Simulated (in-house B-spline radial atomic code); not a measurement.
# Cn⁹¹⁺: excited configurations in jj coupling

Aim: the energies of several excited configurations of Cn⁹¹⁺ above a reference configuration, each from its own self-consistent run.

The numbers are computed with in-house B-spline radial atomic code version 1 (Dirac-Hartree-Fock, average of configuration, Fermi nucleus, basis-set limit), except any that are marked as measured or tabulated.

### 1 The atom as given

- element: copernicium (Z = 112)
- charge: +91
- electrons: 21
- configuration: 1s2 2s2 2p6 3s2 3p6 3d-3
- Hamiltonian: Dirac-Coulomb
- nucleus: Fermi, rms radius 6.072 fm

In configurations, a minus sign after the shell means j = l − 1/2 and a plus sign j = l + 1/2; the count of electrons follows.

The configuration is taken from the isoelectronic series, and need not be the lowest at this charge.

Input settings:

```ini
Z = 112
electrons = 21.0
configuration = 1s2 2s2 2p6 3s2 3p6 3d-3
hamiltonian = dirac
method = hf
spin_polarised = False
nucleus = fermi
rms_radius = 6.071585889341805
mass_number = 285
atomic_mass = 285.177227
speed_of_light = 137.035999084
```

This reference run was done before. Its total energy is -36345.840394 hartree, and its levels are (the highest eight at most):

```tsv
orbital	occupation	energy (eV)	<r> (bohr)
1s1/2	2	-201071.3	0.009820
2s1/2	2	-47732.7	0.04005
2p1/2	2	-46749.3	0.03111
2p3/2	4	-35753.0	0.04418
3s1/2	2	-18225.7	0.1029
3p1/2	2	-17827.1	0.09478
3p3/2	4	-14869.1	0.1155
3d3/2	3	-14377.4	0.09765
```

### 2 1s2 2s2 2p6 3s2 3p-2 3p+3 3d-3 7p-1

The settings differ from step 1 so:

```diff
@@ -2,3 +2,3 @@
 electrons = 21.0
-configuration = 1s2 2s2 2p6 3s2 3p6 3d-3
+configuration = 1s2 2s2 2p6 3s2 3p-2 3p+3 3d-3 7p-1
 hamiltonian = dirac
```

Main fields of the result record, rounded:

```text
{
  "status": "converged",
  "iterations": 7,
  "energy [hartree]": {"total": -35898.7319109, "kinetic": 55190.9901386, "nuclear": -93896.8693571, "coulomb": 3140.89426049, "exact_exchange": -333.746952915},
  "breit [hartree]": {"gaunt": 73.92555, "retardation": -6.539357, "frequency_dependence": -2.228078},
  "qed [hartree]": {"uehling": -30.60249, "wichmann_kroll": 1.933775},
  "recoil [hartree]": 0.03918783,
  "orbitals [hartree, bohr; first row names the columns]": [
    ["name", "occ", "eps", "<r>"],
    ["1s1/2", 2.0, -7398.5166, 0.0098197],
    ["2s1/2", 2.0, -1762.106, 0.040035],
    ["2p1/2", 2.0, -1726.5074, 0.031085],
    ["2p3/2", 4.0, -1321.5423, 0.044177],
    ["3s1/2", 2.0, -675.11952, 0.10269],
    ["3p1/2", 2.0, -661.2376, 0.094532],
    ["3p3/2", 3.0, -551.97771, 0.11513],
    ["3d3/2", 3.0, -534.41524, 0.097305],
    ["7p1/2", 1.0, -99.262407, 0.68297]
  ],
  "sum_r [bohr^k]": {"-1": 839.2443, "1": 2.053312, "2": 0.6643569},
  "energy_minus_base [hartree]": 447.108483
}
```

Wall time 0.51 s (1 thread, shared host).

energy_minus_base is the energy less that of the reference run.

### 3 Configuration 1s2 2s2 2p6 3s2 3p-1 3p+4 3d-2 3d+1 7s1

The settings differ from step 2 so:

```diff
@@ -2,3 +2,3 @@
 electrons = 21.0
-configuration = 1s2 2s2 2p6 3s2 3p-2 3p+3 3d-3 7p-1
+configuration = 1s2 2s2 2p6 3s2 3p-1 3p+4 3d-2 3d+1 7s1
 hamiltonian = dirac
```

Result record:

```text
{
  "status": "converged",
  "iterations": 7,
  "energy [hartree]": {"total": -35772.3095051, "kinetic": 54641.2543371, "nuclear": -93183.3793504, "coulomb": 3093.18479281, "exact_exchange": -323.369284565},
  "breit [hartree]": {"gaunt": 72.43092, "retardation": -6.535261, "frequency_dependence": -2.456776},
  "qed [hartree]": {"uehling": -30.44239, "wichmann_kroll": 1.92118},
  "recoil [hartree]": 0.04044076,
  "orbitals [hartree, bohr; first row names the columns]": [
    ["name", "occ", "eps", "<r>"],
    ["1s1/2", 2.0, -7403.2684, 0.009818],
    ["2s1/2", 2.0, -1764.707, 0.040011],
    ["2p1/2", 2.0, -1728.2776, 0.031094],
    ["2p3/2", 4.0, -1324.3516, 0.044121],
    ["3s1/2", 2.0, -676.20151, 0.10261],
    ["3p1/2", 1.0, -662.24032, 0.0944],
    ["3p3/2", 4.0, -553.01049, 0.11501],
    ["3d3/2", 2.0, -534.84752, 0.097163],
    ["3d5/2", 1.0, -515.81893, 0.10279],
    ["7s1/2", 1.0, -100.38217, 0.68596]
  ],
  "sum_r [bohr^k]": {"-1": 832.8705, "1": 2.081056, "2": 0.6731222},
  "energy_minus_base [hartree]": 573.530889
}
```

Wall time 0.67 s (1 thread, shared host).

### 4 Configuration 1s2 2s2 2p6 3s2 3p-2 3p+3 3d+3 6p-1

The settings differ from step 3 so:

```diff
@@ -2,3 +2,3 @@
 electrons = 21.0
-configuration = 1s2 2s2 2p6 3s2 3p-1 3p+4 3d-2 3d+1 7s1
+configuration = 1s2 2s2 2p6 3s2 3p-2 3p+3 3d+3 6p-1
 hamiltonian = dirac
```

Result record:

```text
{
  "status": "converged",
  "iterations": 7,
  "energy [hartree]": {"total": -35879.0971828, "kinetic": 55066.9656092, "nuclear": -93742.8800958, "coulomb": 3125.62948877, "exact_exchange": -328.812184916},
  "breit [hartree]": {"gaunt": 72.99164, "retardation": -6.538283, "frequency_dependence": -2.266318},
  "qed [hartree]": {"uehling": -30.61579, "wichmann_kroll": 1.934671},
  "recoil [hartree]": 0.03926959,
  "orbitals [hartree, bohr; first row names the columns]": [
    ["name", "occ", "eps", "<r>"],
    ["1s1/2", 2.0, -7400.0124, 0.0098197],
    ["2s1/2", 2.0, -1763.2135, 0.040023],
    ["2p1/2", 2.0, -1726.9651, 0.031047],
    ["2p3/2", 4.0, -1323.2541, 0.04418],
    ["3s1/2", 2.0, -675.11531, 0.10263],
    ["3p1/2", 2.0, -659.3945, 0.094517],
    ["3p3/2", 3.0, -552.5883, 0.11498],
    ["3d5/2", 3.0, -514.61165, 0.10282],
    ["6p1/2", 1.0, -138.26179, 0.48699]
  ],
  "sum_r [bohr^k]": {"-1": 837.8697, "1": 1.873157, "2": 0.411505},
  "energy_minus_base [hartree]": 466.743211
}
```

Wall time 0.5 s (1 thread, shared host).

### 5 1s2 2s2 2p6 3s2 3p6 3d+2 4f-1

The settings differ from step 4 so:

```diff
@@ -2,3 +2,3 @@
 electrons = 21.0
-configuration = 1s2 2s2 2p6 3s2 3p-2 3p+3 3d+3 6p-1
+configuration = 1s2 2s2 2p6 3s2 3p6 3d+2 4f-1
 hamiltonian = dirac
```

Result record:

```text
{
  "status": "converged",
  "iterations": 7,
  "energy [hartree]": {"total": -36052.1218937, "kinetic": 55246.2425307, "nuclear": -94149.8565717, "coulomb": 3186.3917717, "exact_exchange": -334.899624376},
  "breit [hartree]": {"gaunt": 73.44193, "retardation": -6.607127, "frequency_dependence": -2.402639},
  "qed [hartree]": {"uehling": -30.5951, "wichmann_kroll": 1.933492},
  "recoil [hartree]": 0.03997337,
  "orbitals [hartree, bohr; first row names the columns]": [
    ["name", "occ", "eps", "<r>"],
    ["1s1/2", 2.0, -7396.4789, 0.0098203],
    ["2s1/2", 2.0, -1760.5367, 0.040025],
    ["2p1/2", 2.0, -1723.9936, 0.031058],
    ["2p3/2", 4.0, -1320.6269, 0.044142],
    ["3s1/2", 2.0, -672.91722, 0.10265],
    ["3p1/2", 2.0, -656.89793, 0.094553],
    ["3p3/2", 4.0, -549.67396, 0.11508],
    ["3d5/2", 2.0, -512.27691, 0.10284],
    ["4f5/2", 1.0, -273.22377, 0.18499]
  ],
  "sum_r [bohr^k]": {"-1": 841.5028, "1": 1.58379, "2": 0.1862399},
  "energy_minus_base [hartree]": 293.7185
}
```

Wall time 0.52 s (1 thread, shared host).

### 6 1s2 2s2 2p6 3s2 3p6 3d+2 6p+1

The settings differ from step 5 so:

```diff
@@ -2,3 +2,3 @@
 electrons = 21.0
-configuration = 1s2 2s2 2p6 3s2 3p6 3d+2 4f-1
+configuration = 1s2 2s2 2p6 3s2 3p6 3d+2 6p+1
 hamiltonian = dirac
```

Result record:

```text
{
  "status": "converged",
  "iterations": 7,
  "energy [hartree]": {"total": -35906.1024094, "kinetic": 55101.9047502, "nuclear": -93792.8118585, "coulomb": 3119.05587379, "exact_exchange": -334.251174927},
  "breit [hartree]": {"gaunt": 73.49088, "retardation": -6.623101, "frequency_dependence": -2.422184},
  "qed [hartree]": {"uehling": -30.59671, "wichmann_kroll": 1.933639},
  "recoil [hartree]": 0.03961378,
  "orbitals [hartree, bohr; first row names the columns]": [
    ["name", "occ", "eps", "<r>"],
    ["1s1/2", 2.0, -7399.7205, 0.0098204],
    ["2s1/2", 2.0, -1763.9664, 0.040027],
    ["2p1/2", 2.0, -1727.3624, 0.03106],
    ["2p3/2", 4.0, -1324.0847, 0.044143],
    ["3s1/2", 2.0, -676.22658, 0.10259],
    ["3p1/2", 2.0, -660.16993, 0.094492],
    ["3p3/2", 4.0, -552.90328, 0.11497],
    ["3d5/2", 2.0, -515.62803, 0.10275],
    ["6p3/2", 1.0, -127.19808, 0.53053]
  ],
  "sum_r [bohr^k]": {"-1": 838.315, "1": 1.928455, "2": 0.4640357},
  "energy_minus_base [hartree]": 439.737985
}
```

Run time: 0.49 s. Hardware: 1 thread, shared host.

### 7 Configuration 1s2 2s2 2p6 3s2 3p6 3d-2 3d+1

The settings differ from step 6 so:

```diff
@@ -2,3 +2,3 @@
 electrons = 21.0
-configuration = 1s2 2s2 2p6 3s2 3p6 3d+2 6p+1
+configuration = 1s2 2s2 2p6 3s2 3p6 3d-2 3d+1
 hamiltonian = dirac
```

Result record:

```text
{
  "status": "converged",
  "iterations": 7,
  "energy [hartree]": {"total": -36326.5648204, "kinetic": 55593.9095936, "nuclear": -94858.7331875, "coulomb": 3278.85662416, "exact_exchange": -340.597850663},
  "breit [hartree]": {"gaunt": 74.52395, "retardation": -6.727401, "frequency_dependence": -2.389788},
  "qed [hartree]": {"uehling": -30.58073, "wichmann_kroll": 1.932617},
  "recoil [hartree]": 0.03955976,
  "orbitals [hartree, bohr; first row names the columns]": [
    ["name", "occ", "eps", "<r>"],
    ["1s1/2", 2.0, -7390.0291, 0.0098203],
    ["2s1/2", 2.0, -1754.771, 0.040049],
    ["2p1/2", 2.0, -1718.4187, 0.031093],
    ["2p3/2", 4.0, -1314.7203, 0.044177],
    ["3s1/2", 2.0, -670.00862, 0.1029],
    ["3p1/2", 2.0, -654.74461, 0.094772],
    ["3p3/2", 4.0, -546.85555, 0.11547],
    ["3d3/2", 2.0, -528.4955, 0.097615],
    ["3d5/2", 1.0, -509.06762, 0.10329]
  ],
  "sum_r [bohr^k]": {"-1": 847.8317, "1": 1.494352, "2": 0.1586843},
  "energy_minus_base [hartree]": 19.2755736
}
```

It took 0.49 s on 1 thread, shared host.

### 8 1s2 2s2 2p6 3s2 3p6 3d+3

The settings differ from step 7 so:

```diff
@@ -2,3 +2,3 @@
 electrons = 21.0
-configuration = 1s2 2s2 2p6 3s2 3p6 3d-2 3d+1
+configuration = 1s2 2s2 2p6 3s2 3p6 3d+3
 hamiltonian = dirac
```

Result record:

```text
{
  "status": "converged",
  "iterations": 7,
  "energy [hartree]": {"total": -36288.4757989, "kinetic": 55475.3458681, "nuclear": -94684.5051601, "coulomb": 3263.42242351, "exact_exchange": -342.738930463},
  "breit [hartree]": {"gaunt": 73.98026, "retardation": -6.721675, "frequency_dependence": -2.417579},
  "qed [hartree]": {"uehling": -30.58485, "wichmann_kroll": 1.932852},
  "recoil [hartree]": 0.03961186,
  "orbitals [hartree, bohr; first row names the columns]": [
    ["name", "occ", "eps", "<r>"],
    ["1s1/2", 2.0, -7391.6141, 0.0098203],
    ["2s1/2", 2.0, -1756.0204, 0.040041],
    ["2p1/2", 2.0, -1719.2393, 0.031067],
    ["2p3/2", 4.0, -1316.3636, 0.044178],
    ["3s1/2", 2.0, -670.45588, 0.10285],
    ["3p1/2", 2.0, -653.96362, 0.094758],
    ["3p3/2", 4.0, -547.70298, 0.11535],
    ["3d5/2", 3.0, -509.64636, 0.10319]
  ],
  "sum_r [bohr^k]": {"-1": 846.2762, "1": 1.504763, "2": 0.1608832},
  "energy_minus_base [hartree]": 57.3645951
}
```

Run time: 0.38 s. Hardware: 1 thread, shared host.

### 9 Energies above the reference

| net move | configuration | energy above the reference (eV) | largest <r> (bohr) |
| --- | --- | --- | --- |
| 3d3/2 → 3d5/2 | 1s2 2s2 2p6 3s2 3p6 3d-2 3d+1 | 524.52 | 0.115 |
| 3×3d3/2 → 3×3d5/2 | 1s2 2s2 2p6 3s2 3p6 3d+3 | 1560.97 | 0.115 |
| 3×3d3/2 → 2×3d5/2, 4f5/2 | 1s2 2s2 2p6 3s2 3p6 3d+2 4f-1 | 7992.49 | 0.185 |
| 3×3d3/2 → 2×3d5/2, 6p3/2 | 1s2 2s2 2p6 3s2 3p6 3d+2 6p+1 | 11965.9 | 0.531 |
| 3p3/2 → 7p1/2 | 1s2 2s2 2p6 3s2 3p-2 3p+3 3d-3 7p-1 | 12166.4 | 0.683 |
| 3×3d3/2, 3p3/2 → 3×3d5/2, 6p1/2 | 1s2 2s2 2p6 3s2 3p-2 3p+3 3d+3 6p-1 | 12700.7 | 0.487 |
| 3d3/2, 3p1/2 → 3d5/2, 7s | 1s2 2s2 2p6 3s2 3p-1 3p+4 3d-2 3d+1 7s1 | 15606.6 | 0.686 |

What this shows: The energies run from 524.52 eV (3d3/2 → 3d5/2) to 15606.6 eV (3d3/2, 3p1/2 → 3d5/2, 7s). Koopmans' estimate of the ionisation threshold is 14377.4 eV; 1 configuration exceeds it by over 2 % and could autoionise. These are averages over configurations, without correlation, not spectroscopic levels.
